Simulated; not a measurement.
# SiWO4: a trial structure relaxed, part 2 of 2

Where does this trial cell of SiWO4 go when cell and atoms are let free?

DFT PBE, scalar-relativistic, plane waves, PAW.

### Step 4. Final relaxation

The end of the coarse run is made exact in the group found at a tolerance of 0.06 Å and reduced to its primitive cell.

Input file input.yaml:

```yaml
crystal:
  lattice:
    - [1.7339533982, 1.0010984612, 5.2733952293]
    - [-1.7339533982, 1.0010984612, 5.2733952293]
    - [0.0, -2.0021969224, 5.2733952293]
  atoms:
    - { symbol: Si, position: [0.5, 0.5, 0.5] }
    - { symbol: W, position: [0.0, 0.0, 0.0], spin: 1.0 }
    - { symbol: O, position: [0.6192128881, 0.6192128881, 0.6192128881] }
    - { symbol: O, position: [0.1312889165, 0.1312889165, 0.1312889165] }
    - { symbol: O, position: [0.8687110835, 0.8687110835, 0.8687110835] }
    - { symbol: O, position: [0.3807871119, 0.3807871119, 0.3807871119] }
basis:
  ecutwfc: 420
kpoints:
  mp_grid: { grid: [12, 12, 12] }
hamiltonian:
  xc: pbe
scf:
  occupations: { method: gaussian, width: 0.1 }
output:
  forces: true
  stress: true
  eigenvalues: true
  populations: true
magnetization:
  spin_polarized: true
relax:
  adjacent_minimum: "off"
  f_tol: 0.01
  max_steps: 80
  cell: { stress_tol: 0.05 }
```

On the command line:

```bash
> dft run input.yaml --threads 1 --pin off --max-ram 2560MiB --backend cpu --events-out ev --progress --plain --runs-dir out
```

What it wrote:

```text
Warning: RAYON_NUM_THREADS=1 ignored (pool sized by the plan → 1); use --threads N
basis.fft_grid_basis auto: the FFT boxes are laid along the combinations [[1, 0, -1], [0, 1, -1], [0, 0, 1]] of the cell's own vectors, 3.468, 3.468 and 5.641 Å long. The dense box has 24×24×40 points. Along the cell's own vectors, as sized, it would have 40×40×40, 2.78 times as many. Of the 12 symmetry operations that the crystal satisfies within crystal.symmetry.tolerance (time reversal apart; of a slab, those that keep its plane) the dense box along the cell's own vectors carries 12, and the one as laid loses 8 of those. basis.fft_grid_basis: typed keeps the cell's own vectors: state it where this run's energies or levels are differenced outside the engine with another run's, or held beside a run that keeps those vectors.
Engine: dft, x86_64-unknown-linux-gnu
Pseudopotentials: kind: paw
Pseudopotential: Si, paw, valence charge 4, recommended cutoff 420 eV (normal), Si.paw
Pseudopotential: W, paw, valence charge 14, recommended cutoff 420 eV (normal), W.paw
Pseudopotential: O, paw, valence charge 6, recommended cutoff 420 eV (normal), O.paw
Functional definition: PBE
  parameter kappa = 0.804
  parameter beta = 0.06672455060314922
  exchange = pbe_x(kappa = kappa, mu = beta*pi^2/3)
  correlation = pbe_c(beta = beta)
Crystal: 6 atoms, lattice volume = 54.923 Å³
Basis set: ecut = 420 eV, 1073 PW (Γ), FFT grids on a1−a3, a2−a3, a3, exchange–correlation on 48×48×80 points (8 copies of the dense FFT grid, shifted against one another)
Bands: 28, of which v1, the nominal top of the filled ones, is band 21 counted from 1 (20 counted from 0)
Symmetry: 12 space group operations
Space group: R-3m (ITA 166), of the structure as read, at distance tolerance 3.8e-5 Å
Magnetic group: BNS 166.97 (UNI 1327), of the structure as read, at distance tolerance 3.8e-5 Å
k-points: 189 of 1728
Non-local potential: Si, projectors of the file, l = 0: 2, l = 1: 2, l = 2: 2
Non-local potential: W, projectors of the file, l = 0: 3, l = 1: 2, l = 2: 2, l = 3: 1
Non-local potential: O, projectors of the file, l = 0: 2, l = 1: 2, l = 2: 1
PAW form: soft (Blöchl's): semilocal exchange-correlation on the pseudo side does not see the compensation charge
PAW one-centre angular grid: Si, 110 points (default); XC on 64 Gauss nodes
PAW one-centre angular grid: W, 590 points (default); XC on 64 Gauss nodes
PAW one-centre angular grid: O, 110 points (default); XC on 64 Gauss nodes
Initial density: superposition of atomic densities (chi_scale 0.1, normalization cell, long waves kept (reshape's long-wave potential 0.05 eV rms))
Starting moments: Σ|m| = 1 μB on 1 of 6 sites
Initial wavefunctions: pseudopotential atomic-orbital guess
Functional: x = pbe(κ = 0.804, μ = 0.2195149727645171), c = pbe(β = 0.06672455060314922)
SCF iter   1: F=—  HF=-13290.799730 eV  |F-HF|=—  |Δ(HF+E_count)|=         —  Δρ=5.36e-2 (↑5.36e-2 ↓5.02e-2)  dr2=5.28e0  dr2_m=6.40e-2  M=1.032 μB ∫|m|=1.044 μB  β_m=0.30  ethr=3.10e-3  ⟨swp⟩=5.4  Hψ=48547  notcnv=0  defer=1
Mixer restart at iter 1: flushing history
preconditioner: auto → Kerker (q_TF=auto, 2.609 Å⁻¹)  [metal: Δε(μ)=0.004 eV  Ē_g=13.647 eV  σ=0.100 eV  W_gap=0.02  n_scr=16 (ndim 8)  ℏωp=29.2 eV  f_vac=0.000  D(μ)=4.39/eV (n_scr^D=48)]
spin=Collinear: Kerker preconditioning applied to the charge; magnetization (m = ρ↑ − ρ↓) channel mixes plain (no charge-response kernel on spin).
SCF iter   2: F=—  HF=-13289.897033 eV  |F-HF|=—  |Δ(HF+E_count)|=   9.03e-1  Δρ=3.21e-2 (↑3.21e-2 ↓2.91e-2)  dr2=1.76e0  dr2_m=3.87e-2  M=1.075 μB ∫|m|=1.086 μB  β_m=0.48  ethr=3.10e-3  ⟨swp⟩=2.5  Hψ=20178  notcnv=0  defer=744
SCF iter   3: F=—  HF=-13289.559112 eV  |F-HF|=—  |Δ(HF+E_count)|=   3.38e-1  Δρ=1.33e-2 (↑1.33e-2 ↓1.19e-2)  dr2=2.15e-1  dr2_m=1.25e-2  M=1.212 μB ∫|m|=1.221 μB  β_m=0.74  ethr=3.10e-3  ⟨swp⟩=2.0  Hψ=17360  notcnv=0  defer=743
SCF iter   4: F=—  HF=-13289.637290 eV  |F-HF|=—  |Δ(HF+E_count)|=         —  Δρ=1.11e-2 (↑1.11e-2 ↓9.45e-3)  dr2=1.99e-2  dr2_m=5.03e-2  M=1.769 μB ∫|m|=1.786 μB  β_m=0.74  ethr=5.13e-4  ⟨swp⟩=3.0  Hψ=22700  notcnv=0  defer=735
Mixer restart at iter 4: flushing history
SCF iter   5: F=—  HF=-13289.638807 eV  |F-HF|=—  |Δ(HF+E_count)|=   1.52e-3  Δρ=5.37e-3 (↑5.37e-3 ↓4.26e-3)  dr2=6.70e-3  dr2_m=1.08e-2  M=1.855 μB ∫|m|=1.879 μB  β_m=0.87  ethr=4.73e-5  ⟨swp⟩=2.0  Hψ=18599  notcnv=0  defer=734
SCF iter   6: F=—  HF=-13289.643413 eV  |F-HF|=—  |Δ(HF+E_count)|=   4.61e-3  Δρ=1.19e-3 (↑8.67e-4 ↓1.19e-3)  dr2=2.00e-3  dr2_m=4.88e-5  M=1.919 μB ∫|m|=1.953 μB  β_m=0.79  ethr=1.60e-5  ⟨swp⟩=2.0  Hψ=19248  notcnv=0  defer=734
SCF iter   7: F=—  HF=-13289.643469 eV  |F-HF|=—  |Δ(HF+E_count)|=   5.54e-5  Δρ=4.17e-4 (↑4.17e-4 ↓4.05e-4)  dr2=3.13e-4  dr2_m=2.45e-5  M=1.921 μB ∫|m|=1.955 μB  β_m=0.90  ethr=4.76e-6  ⟨swp⟩=2.1  Hψ=16221  notcnv=0  defer=734
SCF iter   8: F=—  HF=-13289.643781 eV  |F-HF|=—  |Δ(HF+E_count)|=   3.12e-4  Δρ=2.12e-4 (↑2.12e-4 ↓1.95e-4)  dr2=7.24e-5  dr2_m=1.56e-6  M=1.920 μB ∫|m|=1.955 μB  β_m=0.85  ethr=7.45e-7  ⟨swp⟩=2.0  Hψ=15957  notcnv=0  defer=734
SCF iter   9: F=—  HF=-13289.643616 eV  |F-HF|=—  |Δ(HF+E_count)|=   1.65e-4  Δρ=8.95e-5 (↑8.95e-5 ↓7.57e-5)  dr2=9.72e-6  dr2_m=1.41e-6  M=1.921 μB ∫|m|=1.956 μB  β_m=0.91  ethr=1.72e-7  ⟨swp⟩=2.0  Hψ=15846  notcnv=0  defer=734
SCF iter  10: F=—  HF=-13289.643623 eV  |F-HF|=—  |Δ(HF+E_count)|=   6.35e-6  Δρ=3.57e-5 (↑2.45e-5 ↓3.57e-5)  dr2=5.41e-7  dr2_m=3.80e-7  M=1.922 μB ∫|m|=1.957 μB  β_m=0.95  ethr=2.31e-8  ⟨swp⟩=2.0  Hψ=16396  notcnv=0  defer=734
SCF iter  11: F=—  HF=-13289.643623 eV  |F-HF|=—  |Δ(HF+E_count)|=   2.41e-7  Δρ=7.59e-6 (↑7.59e-6 ↓6.40e-6)  dr2=2.62e-8  dr2_m=1.63e-8  M=1.921 μB ∫|m|=1.956 μB  β_m=0.96  ethr=1.29e-9  ⟨swp⟩=2.0  Hψ=17735  notcnv=0  defer=734
SCF iter  12: F=—  HF=-13289.643623 eV  |F-HF|=—  |Δ(HF+E_count)|=   3.92e-8  Δρ=2.31e-6 (↑2.31e-6 ↓1.71e-6)  dr2=9.37e-9  dr2_m=2.42e-10  M=1.921 μB ∫|m|=1.957 μB  β_m=0.98  ethr=6.24e-11  ⟨swp⟩=2.0  Hψ=16905  notcnv=0  defer=734
SCF iter  13: F=-13289.643623 eV  HF=-13289.643623 eV  |F-HF|=1.13e-10  |Δ(HF+E_count)|=  2.00e-11  Δρ=4.38e-7 (↑4.38e-7 ↓4.11e-7)  dr2=2.23e-10  dr2_m=5.63e-11  M=1.921 μB ∫|m|=1.957 μB  ethr=2.23e-11  ⟨swp⟩=7.7  Hψ=42815  notcnv=0
SCF 1 converged in 13 iterations: F = -13289.643623 eV  dr2 = 2.23e-10
relax step   1: F+E_penalty+E_count = -13289.64362285 eV  Δ(F+E_penalty+E_count) = +0.000e0 eV  max|allowed force component| = 9.976e-3 eV/Å  Δτ_max = 0.0000 Å  P = +0.056 GPa  Ω = 54.923 Å³  (13 SCF iters, dr2 threshold 1.00e-7 eV, accepted)
Crystal: 6 atoms, lattice volume = 54.931 Å³
Initial density: handed on by an earlier stage of this run
Starting moments: Σ|m| = 1 μB on 1 of 6 sites; this step starts from the density that it was given
Initial wavefunctions: those handed on with the density
iter 1 solved again at ethr=4.34e-9 eV; its pass at ethr=3.10e-3 eV (dr2=1.82e-6 eV) is discarded
SCF iter   1: F=—  HF=-13289.643586 eV  |F-HF|=—  |Δ(HF+E_count)|=         —  Δρ=3.77e-5 (↑3.77e-5 ↓3.42e-5)  dr2=1.73e-6  dr2_m=1.91e-7  M=1.922 μB ∫|m|=1.957 μB  β_m=0.65  ethr=4.34e-9  ⟨swp⟩=2.0  Hψ=48714  notcnv=0
preconditioner: auto → Kerker (q_TF=auto, 2.478 Å⁻¹)  [metal: Δε(μ)=0.016 eV  Ē_g=13.268 eV  σ=0.100 eV  W_gap=0.09  n_scr=16 (ndim 8)  ℏωp=29.2 eV  f_vac=0.010  D(μ)=0.95/eV (n_scr^D=2)]
spin=Collinear: Kerker preconditioning applied to the charge; magnetization (m = ρ↑ − ρ↓) channel mixes plain (no charge-response kernel on spin).
SCF iter   2: F=—  HF=-13289.643586 eV  |F-HF|=—  |Δ(HF+E_count)|=   4.14e-7  Δρ=1.57e-5 (↑1.40e-5 ↓1.57e-5)  dr2=3.47e-7  dr2_m=4.35e-8  M=1.922 μB ∫|m|=1.957 μB  β_m=0.53  ethr=4.11e-9  ⟨swp⟩=2.0  Hψ=15181  notcnv=0
SCF iter   3: F=—  HF=-13289.643586 eV  |F-HF|=—  |Δ(HF+E_count)|=   3.19e-8  Δρ=8.88e-6 (↑6.88e-6 ↓8.88e-6)  dr2=1.92e-7  dr2_m=9.62e-9  M=1.922 μB ∫|m|=1.957 μB  β_m=0.77  ethr=8.26e-10  ⟨swp⟩=1.4  Hψ=12679  notcnv=0
SCF iter   4: F=—  HF=-13289.643586 eV  |F-HF|=—  |Δ(HF+E_count)|=  1.44e-10  Δρ=2.77e-6 (↑2.77e-6 ↓2.19e-6)  dr2=4.91e-8  dr2_m=1.57e-10  M=1.922 μB ∫|m|=1.957 μB  β_m=0.88  ethr=4.57e-10  ⟨swp⟩=2.1  Hψ=14955  notcnv=0
SCF iter   5: F=—  HF=-13289.643586 eV  |F-HF|=—  |Δ(HF+E_count)|=   1.50e-8  Δρ=2.78e-6 (↑2.65e-6 ↓2.78e-6)  dr2=9.89e-9  dr2_m=2.91e-11  M=1.922 μB ∫|m|=1.957 μB  β_m=0.74  ethr=1.17e-10  ⟨swp⟩=2.0  Hψ=14628  notcnv=0
SCF iter   6: F=—  HF=-13289.643586 eV  |F-HF|=—  |Δ(HF+E_count)|=   2.24e-9  Δρ=1.00e-6 (↑1.00e-6 ↓8.02e-7)  dr2=1.87e-9  dr2_m=5.18e-11  M=1.922 μB ∫|m|=1.957 μB  β_m=0.87  ethr=2.36e-11  ⟨swp⟩=2.0  Hψ=15562  notcnv=0
SCF iter   7: F=-13289.643586 eV  HF=-13289.643586 eV  |F-HF|=1.09e-9  |Δ(HF+E_count)|=   5.09e-9  Δρ=6.74e-7 (↑6.74e-7 ↓5.98e-7)  dr2=1.31e-9  dr2_m=1.05e-11  M=1.922 μB ∫|m|=1.957 μB  ethr=4.44e-12  ⟨swp⟩=2.0  Hψ=36443  notcnv=0
SCF 2 converged in 7 iterations: F = -13289.643586 eV  dr2 = 1.31e-9
relax step   2: F+E_penalty+E_count = -13289.64358563 eV  Δ(F+E_penalty+E_count) = +3.722e-5 eV  max|allowed force component| = 2.892e-3 eV/Å  Δτ_max = 0.0004 Å  P = +0.002 GPa  Ω = 54.931 Å³  energy of the carried Pulay correction = -4.435e-5 eV  (7 SCF iters, dr2 threshold 8.39e-9 eV, accepted)
Initial wavefunctions: pseudopotential atomic-orbital guess (no wavefunctions were taken with the density)
iter 1 solved again at ethr=1.11e-8 eV; its pass at ethr=3.10e-3 eV (dr2=4.68e-6 eV) is discarded
SCF iter   1: F=—  HF=-13289.643643 eV  |F-HF|=—  |Δ(HF+E_count)|=         —  Δρ=1.34e-6 (↑1.34e-6 ↓1.30e-6)  dr2=7.69e-10  dr2_m=6.35e-12  M=1.922 μB ∫|m|=1.957 μB  β_m=0.65  ethr=1.11e-8  ⟨swp⟩=4.0  Hψ=82841  notcnv=0
spin=Collinear: Kerker preconditioning applied to the charge; magnetization (m = ρ↑ − ρ↓) channel mixes plain (no charge-response kernel on spin).
SCF iter   2: F=—  HF=-13289.643643 eV  |F-HF|=—  |Δ(HF+E_count)|=   1.47e-7  Δρ=5.12e-7 (↑5.10e-7 ↓5.12e-7)  dr2=1.86e-10  dr2_m=1.18e-12  M=1.922 μB ∫|m|=1.957 μB  β_m=0.65  ethr=1.83e-12  ⟨swp⟩=3.9  Hψ=25315  notcnv=0
SCF iter   3: F=—  HF=-13289.643643 eV  |F-HF|=—  |Δ(HF+E_count)|=  2.09e-10  Δρ=1.08e-7 (↑1.08e-7 ↓9.08e-8)  dr2=3.67e-11  dr2_m=2.89e-13  M=1.922 μB ∫|m|=1.957 μB  β_m=0.82  ethr=1.00e-12  ⟨swp⟩=2.5  Hψ=15084  notcnv=0
SCF iter   4: F=-13289.643643 eV  HF=-13289.643643 eV  |F-HF|=1.46e-11  |Δ(HF+E_count)|=  1.82e-12  Δρ=7.75e-8 (↑7.75e-8 ↓7.20e-8)  dr2=8.85e-12  dr2_m=1.67e-13  M=1.922 μB ∫|m|=1.957 μB  ethr=1.00e-12  ⟨swp⟩=3.3  Hψ=36059  notcnv=0
SCF 3 converged in 4 iterations: F = -13289.643643 eV  dr2 = 8.85e-12
relax step   3: F+E_penalty+E_count = -13289.64364303 eV  Δ(F+E_penalty+E_count) = -5.740e-5 eV  max|allowed force component| = 2.895e-3 eV/Å  Δτ_max = 0.0000 Å  P = +0.003 GPa  Ω = 54.931 Å³  stress off target by 1.78e-2 GPa  SCF on the basis re-selected at this cell (its energy is not comparable with the rows above)  (4 SCF iters)
basis re-selected at this cell: Δ(F+E_penalty+E_count) = -5.740e-5 eV, ΔP = +0.002 GPa vs the last step (what re-selecting the basis moved, of the pressure what is left beyond the Pulay correction that the steps carried, after the strain that the cell walked since its last selection, with what the two solves' SCF thresholds leave and, on support functions, any second-order correction that the steps lacked; it is no measure of the basis error at this ecutwfc). This SCF's stress stands 1.78e-2 GPa from its target on what of the cell is left free (relax.cell.stress_tol is 5.00e-2 GPa) and its largest allowed force component is 2.89e-3 eV/Å (relax.f_tol is 1.00e-2 eV/Å): within both
SCF converged after 4 iterations
Magnetization: 1.9223 μB (21.9612 up, 20.0388 down)
Absolute magnetization: 1.9600 μB (∫|ρ↑−ρ↓|, with the PAW one-centre terms)
Spin contamination: 0.0072 ħ² per cell (⟨S²⟩ above its minimum at these occupations)
Per-site moments (μB) at R_I (Å): [(0.04070831425623869, 0.7779491943629279), (0.9190983504380144, 0.856915028918864), (0.013847480910082309, 0.7779491943629279), (0.023079918472230076, 0.856915028918864), (0.023079918472229986, 0.8569150289188647), (0.013847480910082437, 0.7779491943629286)]
Free energy (F): -13289.643643 eV
Harris-Foulkes:  -13289.643643 eV  (|F-HF|=1.46e-11)
Internal energy: -13289.638910 eV  (E = F + TS)
E sigma→0 (E₀):  -13289.641277 eV
Entropy (-TS):   -0.004733 eV (-0.789 meV/atom)
Fermi energy:    14.489770 eV
--- Per-component energies (eV) ---
  E_band       = -84.234829
  E_kinetic    = 1201.870688
  E_local      = -2055.777486  (includes V_loc(G=0)·N_el)
  E_nonlocal   = 213.535008
  E_hartree    = 745.537165
  E_xc         = -618.387806
  E_vxc        = -664.321961  (∫ρ·V_xc dr)
  E_paw        = -9707.486457  (= ΣΔE_a)
  E_vpaw       = -270.625195  (= ΣTr[D̂ρ^β])
  E_aug_tail   = 0.009807  (compensation charges beyond the density's cutoff)
  E_ewald      = -3068.939828
  E_smearing   = -0.004733  (= −TS)
  E_closure    = -0.000000  (closes the sum)
  Σ components = -13289.643643   (vs F -13289.643643, Δ=0.00e0)
--- Forces (eV/Å), atoms counted from 1 ---
  atom   1  Si     0.00000000     0.00000000    -0.00000000
  atom   2  W     -0.00000000    -0.00000000    -0.00000000
  atom   3  O     -0.00000000     0.00000000    -0.00289456
  atom   4  O      0.00000000    -0.00000000     0.00202638
  atom   5  O     -0.00000000     0.00000000    -0.00202638
  atom   6  O      0.00000000    -0.00000000     0.00289456
  max |Σ_I F_I| component: 4.20e-30 eV/Å
--- Stress (GPa, compression-positive) ---
        0.013905       0.000000      -0.000000
        0.000000       0.013905       0.000000
       -0.000000       0.000000      -0.017811
  P = ⅓ Tr σ = 0.0033 GPa (0.033 kbar)
--- Band table (eV; the first three rows and the last of 378) ---
  k-point 0 ↑: bands = ["-61.2006", "-25.5421", "-25.5307", "-25.5307", "-8.1754", "-5.7790", "-5.7080", "-2.9714", "5.8726", "5.8726", "6.0620", "7.3937", "7.8515", "8.5604", "8.5604", "8.7115", "8.7115", "11.3690", "11.3690", "11.3963", "13.7774", "13.7774", "15.7118", "19.0894", "19.1621", "19.1621", "20.3155", "20.3155"]
  k-point 1 ↑: bands = ["-61.2002", "-25.5438", "-25.5401", "-25.5334", "-8.0948", "-5.8204", "-5.6531", "-3.0484", "5.8518", "5.9329", "5.9683", "7.3043", "7.4642", "8.0574", "8.5743", "9.2080", "9.5645", "10.9149", "11.3238", "11.3632", "13.8540", "13.8768", "16.0055", "18.8562", "18.9338", "18.9909", "20.1610", "20.6071"]
  k-point 2 ↑: bands = ["-61.1992", "-25.5791", "-25.5406", "-25.5350", "-7.8614", "-5.8924", "-5.5514", "-3.2554", "5.2559", "6.0778", "6.0817", "7.1457", "7.4942", "7.5906", "8.9407", "9.6358", "9.6496", "10.8617", "11.2623", "11.3014", "13.9672", "14.0280", "16.6188", "18.2695", "18.5616", "18.7057", "20.1146", "21.1750"]
  k-point 188 ↓: bands = ["-60.4713", "-24.6198", "-24.5167", "-24.5167", "-7.3584", "-7.1928", "-4.5549", "-3.5297", "6.0446", "6.0446", "6.2922", "7.7984", "8.5484", "8.5484", "9.4341", "9.7582", "10.1288", "10.1288", "10.2637", "10.2637", "15.3770", "15.3770", "17.0439", "17.5827", "19.2141", "19.2141", "21.8124", "21.8124"]
--- Relaxed structure (2 steps of the walk, 2 accepted, 1 SCFs on fresh bases) ---
  F+E_penalty+E_count = -13289.64364303 eV   max|allowed force component| = 2.895e-3 eV/Å   (the final SCF, on the basis selected at the relaxed cell)
  cell:  # Å, volume = 54.9315 Å³
    - [1.734119443291336, 1.0011943273912165, 5.273181605647648]
    - [-1.734119443291336, 1.0011943273912165, 5.273181605647648]
    - [3.261823341596219e-34, -2.0023886547824334, 5.273181605647648]
  atoms:
    - { symbol: Si, position: [0.49999999999999994, 0.49999999999999994, 0.49999999999999994] }
    - { symbol: W, position: [-4.283302175913786e-22, -4.283302175913909e-22, -4.283302175913961e-22] }
    - { symbol: O, position: [0.6192156577640565, 0.6192156577640565, 0.6192156577640564] }
    - { symbol: O, position: [0.1313166586721979, 0.1313166586721979, 0.1313166586721979] }
    - { symbol: O, position: [0.8686833413278021, 0.8686833413278021, 0.8686833413278021] }
    - { symbol: O, position: [0.3807843422359432, 0.3807843422359432, 0.38078434223594326] }
--- Löwdin populations: 6 sites ---
  site symbol       q [e]    m [muB]
     0     Si      2.5614     0.0936
     1      W     12.5295     1.7501
     2      O      6.6522     0.0111
     3      O      6.6633     0.0185
     4      O      6.6633     0.0185
     5      O      6.6522     0.0111
  spilling = 0.006620 (of n_electrons = 42.000000)
```

Run time: 4 min. Hardware: 1 thread of Intel Xeon at 2.50GHz (Skylake/Cascade Lake), shared host; peak memory 0.71 GiB.

Step by step:

| step | E - E(step 1) (eV/cell) | largest force component (eV/Å) | pressure (GPa) | volume (Å³) |
| --- | --- | --- | --- | --- |
| 1 | 0.0000 | 0.0100 | 0.06 | 54.92 |
| 2 | 0.0000 | 0.0029 | 0.00 | 54.93 |
| 3 | 0.0000 | 0.0029 | 0.00 | 54.93 |

Step 1 is the start. Step 3 repeats the geometry before it on a plane-wave basis chosen anew for that cell, so its energy need not be comparable with the rows above.

Lengths and angles in the start's conventional setting:

|  | before | after | change |
| --- | --- | --- | --- |
| a (Å) | 3.468 | 3.468 | 0.0 % |
| b (Å) | 3.468 | 3.468 | 0.0 % |
| c (Å) | 15.820 | 15.820 | 0.0 % |
| volume (Å³/atom) | 9.15 | 9.16 | 0.0 % |
| shortest distance (Å) | 1.886 | 1.886 | 0.0 % |
| space group (0.01 Å) | R-3m | R-3m | same |

The run keeps the 12 symmetry operations of the start, so it could not have lowered the symmetry.

Site by site:

| atom | moment in the atom's sphere (μB) | Löwdin electrons |
| --- | --- | --- |
| Si1 | 0.04 | 2.56 |
| W2 | 0.92 | 12.53 |
| O3 | 0.01 | 6.65 |
| O4 | 0.02 | 6.66 |
| O5 | 0.02 | 6.66 |
| O6 | 0.01 | 6.65 |

The Löwdin counts miss 0.28 of the 42 electrons, which the atomic orbitals do not span, so they are no charges.

### Step 5. Results

This closing draws on all 2 parts. Changes of volume or cell count from the first structure of part 1.

| quantity | value |
| --- | --- |
| symmetry at the end (tolerance 0.05 Å) | space group R-3m (No. 166) |
| conventional cell | a = 3.468 Å, b = 3.468 Å, c = 15.820 Å, α = 90.00°, β = 90.00°, γ = 120.00° |
| volume | 9.16 Å³/atom |
| energy over the elements (uncorrected; H, N, O, F and Cl as molecules) | -1.52 eV/atom |
| gap on the mesh | none (metal) |
| total moment | 1.92 μB/cell |

In words: The space group R-3m (No. 166) is kept, and the volume per atom shrinks by 2.5 % from the first guess. A negative formation energy is needed for stability but isn't enough; other structures and compounds were not set against it here. No finished test with a distortion of lower symmetry is shown, so the end may be a saddle point. The runs treat W without spin-orbit coupling. Other magnetic orders were not searched.
